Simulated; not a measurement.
# ErAl: the cost of one run

Method: DFT PBE, scalar-relativistic, plane waves, PAW; 4f electrons in the core of a trivalent norm-conserving potential.

### 1 The starting structure

Symmetry: F-43m, No. 216, cubic system. The conventional cell has a = 5.865 Å, b = 5.865 Å, c = 5.865 Å, α = 90.00°, β = 90.00°, γ = 90.00°. Er (site symmetry -43m) has 4 Al at 2.54 Å in its first shell of neighbours. Al (site symmetry -43m) is surrounded by 4 Er at 2.54 Å.

As a file:

```cif
data_structure
_symmetry_space_group_name_H-M 'P 1'
_symmetry_Int_Tables_number 1
_cell_length_a 4.1473
_cell_length_b 4.1473
_cell_length_c 4.1473
_cell_angle_alpha 60.000
_cell_angle_beta 60.000
_cell_angle_gamma 60.000
_cell_volume 50.44
loop_
_atom_site_label
_atom_site_type_symbol
_atom_site_fract_x
_atom_site_fract_y
_atom_site_fract_z
_atom_site_occupancy
Er1 Er 0.75000 0.75000 0.75000 1
Al1 Al 0.00000 0.00000 0.00000 1
```

A structure generator made this guess: species swapped into a database cell of AlSb (F-43m, No. 216), with Er on the Al sites and Al on the Sb sites. The dimensions are guesses.

### 2 A first look at the guess

Input file input.yaml:

```yaml
crystal:
  lattice:
    - [0.0, 2.93259904, 2.93259904]
    - [2.93259904, 0.0, 2.93259904]
    - [2.93259904, 2.93259904, 0.0]
  atoms:
    - { symbol: Er, position: [0.75, 0.75, 0.75] }
    - { symbol: Al, position: [0.0, 0.0, 0.0] }
basis:
  ecutwfc: 770
kpoints:
  mp_grid: { grid: [6, 6, 6] }
hamiltonian:
  xc: pbe
  pseudopotentials:
    kind: paw
    paw: { Er: "pseudopotentials/pbe/nc/lanthanide_3plus/Er.nc.paw" }
scf:
  occupations: { method: gaussian, width: 0.1 }
  lower_state_search: "off"
output:
  forces: true
  stress: true
  eigenvalues: true
```

On the command line:

```bash
$ dft run input.yaml --threads 1 --pin off --max-ram 2560MiB --backend cpu --events-out ev --progress --plain --runs-dir out
```

What time and memory should one allow on 1 thread of Intel Xeon at 2.50GHz (Skylake/Cascade Lake), shared host?

About 4.5 s, with a peak of 0.33 GiB.
